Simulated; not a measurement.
# InAs (wurtzite): the structure under pressure, part 4 of 4

The task, for InAs (wurtzite): follow the structure under pressure; the runs are relaxing cell and atoms and phonons.

DFT PBEsol, scalar-relativistic, plane waves, PAW.

## 5. Zone-centre phonons at 0 GPa

It takes the final geometry of step 2.

File input.yaml:

```yaml
crystal:
  lattice:
    - [4.2943392766, 0.0, 0.0]
    - [-2.1471696383, 3.719006906, 0.0]
    - [0.0, 0.0, 7.0568748293]
  atoms:
    - { symbol: In, position: [0.3333333333, 0.6666666667, 0.0002856809] }
    - { symbol: In, position: [0.6666666667, 0.3333333333, 0.5002856809] }
    - { symbol: As, position: [0.3333333333, 0.6666666667, 0.3747143191] }
    - { symbol: As, position: [0.6666666667, 0.3333333333, 0.8747143191] }
scf:
  occupations: { method: gaussian, width: 0.02 }
output: {}
hamiltonian:
  xc: pbesol
basis:
  ecutwfc: 500
kpoints:
  mp_grid: { grid: [12, 12, 8] }
phonons:
  method: dfpt
  dielectric: false
  eigenvectors: false
```

Launch:

```bash
dft run input.yaml --threads 2 --pin off --max-ram 6144MiB --backend cpu --events-out ev --progress --plain --runs-dir out
```

Log, cut to the lines that bear on the results:

```text
Warning: RAYON_NUM_THREADS=2 ignored (pool sized by the plan → 2); use --threads N
[...]
Pseudopotentials: kind: paw
Pseudopotential: In, paw, valence charge 13, recommended cutoff 420 eV (normal), In.paw
Pseudopotential: As, paw, valence charge 15, recommended cutoff 420 eV (normal), As.paw
Functional definition: PBEsol
[...]
Crystal: 4 atoms, lattice volume = 112.703 Å³
[...]
  ASR residual: 4.404e-5 → 0.000e0 eV/Å²; symmetrization residual: 3.527e-5 eV/Å²
  ASR residual per site (eV/Å²): 2.44e-5 2.44e-5 4.40e-5 4.40e-5
  Γ frequencies (cm⁻¹): 0.00 0.00 0.00 38.11 38.11 147.24 201.52 205.36 205.36 208.33 211.40 211.40
  non-analytic LO–TO correction: not included (Born effective charges unavailable; polar crystals: no LO–TO splitting at Γ)
```

Run time: 8.5 min. Hardware: 2 threads of Arm Neoverse V2, shared host; peak memory 4.3 GiB.

Optical levels at the zone centre, without the three acoustic modes (i: imaginary):

| cm⁻¹ | modes |
| --- | --- |
| 38 | 2 |
| 147 | 1 |
| 202 | 1 |
| 205 | 2 |
| 208 | 1 |
| 211 | 2 |

## 6. Zone-centre phonons at 4 GPa

It takes the final geometry of step 3.

File input.yaml:

```yaml
crystal:
  lattice:
    - [4.2043896532, 0.0, 0.0]
    - [-2.1021948266, 3.6411082471, 0.0]
    - [0.0, 0.0, 6.9182725864]
  atoms:
    - { symbol: In, position: [0.3333333333, 0.6666666667, 0.0005557495] }
    - { symbol: In, position: [0.6666666667, 0.3333333333, 0.5005557495] }
    - { symbol: As, position: [0.3333333333, 0.6666666667, 0.3744442505] }
    - { symbol: As, position: [0.6666666667, 0.3333333333, 0.8744442505] }
scf:
  occupations: { method: gaussian, width: 0.02 }
output: {}
hamiltonian:
  xc: pbesol
basis:
  ecutwfc: 500
kpoints:
  mp_grid: { grid: [12, 12, 8] }
phonons:
  method: dfpt
  dielectric: false
  eigenvectors: false
```

Launch:

```bash
dft run input.yaml --threads 2 --pin off --max-ram 6144MiB --backend cpu --events-out ev --progress --plain --runs-dir out
```

Log, cut to the lines that bear on the results:

```text
Warning: RAYON_NUM_THREADS=2 ignored (pool sized by the plan → 2); use --threads N
[...]
[... 4 set-up lines as earlier in the session ...]
[...]
Crystal: 4 atoms, lattice volume = 105.909 Å³
[...]
  ASR residual: 1.406e-4 → 0.000e0 eV/Å²; symmetrization residual: 2.879e-5 eV/Å²
  ASR residual per site (eV/Å²): 1.41e-4 1.41e-4 4.27e-5 4.27e-5
  Γ frequencies (cm⁻¹): 0.00 0.00 0.00 30.32 30.32 153.91 222.21 225.43 225.43 226.11 228.85 228.85
  non-analytic LO–TO correction: not included (Born effective charges unavailable; polar crystals: no LO–TO splitting at Γ)
```

Wall time 7.9 min (2 threads of Arm Neoverse V2, shared host); peak memory 4.1 GiB.

Optical levels at the zone centre, without the three acoustic modes (i: imaginary):

| cm⁻¹ | meV | modes |
| --- | --- | --- |
| 30 | 3.8 | 2 |
| 154 | 19.1 | 1 |
| 222 | 27.6 | 1 |
| 225 | 27.9 | 2 |
| 226 | 28.0 | 1 |
| 229 | 28.4 | 2 |

## 7. Zone-centre phonons at 8 GPa

It takes the final geometry of step 4.

File input.yaml:

```yaml
crystal:
  lattice:
    - [4.1341895411, 0.0, 0.0]
    - [-2.0670947705, 3.5803131666, 0.0]
    - [0.0, 0.0, 6.8135467453]
  atoms:
    - { symbol: In, position: [0.3333333333, 0.6666666667, 0.0008310104] }
    - { symbol: In, position: [0.6666666667, 0.3333333333, 0.5008310104] }
    - { symbol: As, position: [0.3333333333, 0.6666666667, 0.3741689896] }
    - { symbol: As, position: [0.6666666667, 0.3333333333, 0.8741689896] }
scf:
  occupations: { method: gaussian, width: 0.02 }
output: {}
hamiltonian:
  xc: pbesol
basis:
  ecutwfc: 500
kpoints:
  mp_grid: { grid: [12, 12, 8] }
phonons:
  method: dfpt
  dielectric: false
  eigenvectors: false
```

Launch:

```bash
dft run input.yaml --threads 2 --pin off --max-ram 6144MiB --backend cpu --events-out ev --progress --plain --runs-dir out
```

Log, cut to the lines that bear on the results:

```text
Warning: RAYON_NUM_THREADS=2 ignored (pool sized by the plan → 2); use --threads N
[...]
[... 4 set-up lines as earlier in the session ...]
[...]
Crystal: 4 atoms, lattice volume = 100.852 Å³
[...]
  ASR residual: 1.168e-4 → 0.000e0 eV/Å²; symmetrization residual: 3.301e-5 eV/Å²
  ASR residual per site (eV/Å²): 1.17e-4 1.17e-4 1.93e-5 1.93e-5
  Γ frequencies (cm⁻¹): 0.00 0.00 0.00 19.58 19.58 159.31 239.63 242.13 242.87 242.87 243.43 243.43
  non-analytic LO–TO correction: not included (Born effective charges unavailable; polar crystals: no LO–TO splitting at Γ)
```

Wall time 7.5 min (2 threads of Arm Neoverse V2, shared host); peak memory 3.9 GiB.

The optical modes at Γ, the three translations left out (i: imaginary):

| cm⁻¹ | modes |
| --- | --- |
| 20 | 2 |
| 159 | 1 |
| 240 | 1 |
| 242 | 1 |
| 243 | 2 |
| 243 | 2 |

## 8. Results

This closing draws on all 4 parts.

| step | volume (Å³/atom) | pressure (GPa) | energy above the lowest (meV/atom) | gap on the mesh (eV) | time |
| --- | --- | --- | --- | --- | --- |
| 2 | 28.18 | 0.0 | 0.0 | 0.00 | 2.2 min |
| 3 | 26.48 | 4.0 | 20.0 | 0.00 | 2.3 min |
| 4 | 25.21 | 8.0 | 66.6 | 0.22 | 2.6 min |

```
                                          quantity                                                                       value
                              relaxed cell, step 2  a = 4.294 Å, b = 4.294 Å, c = 7.057 Å, α = 90.00°, β = 90.00°, γ = 120.00°
                       optical modes at Γ (step 5)                                                              38 to 211 cm⁻¹
                       optical modes at Γ (step 6)                                                              30 to 229 cm⁻¹
optical modes at Γ (without the LO field) (step 7)                                                              20 to 243 cm⁻¹
```

In words: From 0 to 8 GPa the volume falls by 10.5 %, and the gap on the mesh goes from none (metal) to 0.22 eV. The space group stays P6_3mc, which the runs' symmetry holds. No zone-centre mode (step 5) is imaginary. That tests stability at Γ alone. All optical modes at Γ (step 6) are real. All optical modes at Γ (step 7) are real. These are transverse frequencies: in a polar insulator the field of longitudinal modes, left out here, lifts some of them.

Real InAs has a narrow gap, which semilocal functionals close or nearly close; near the undistorted cell a metallic reading is the functional's, not the solid's.
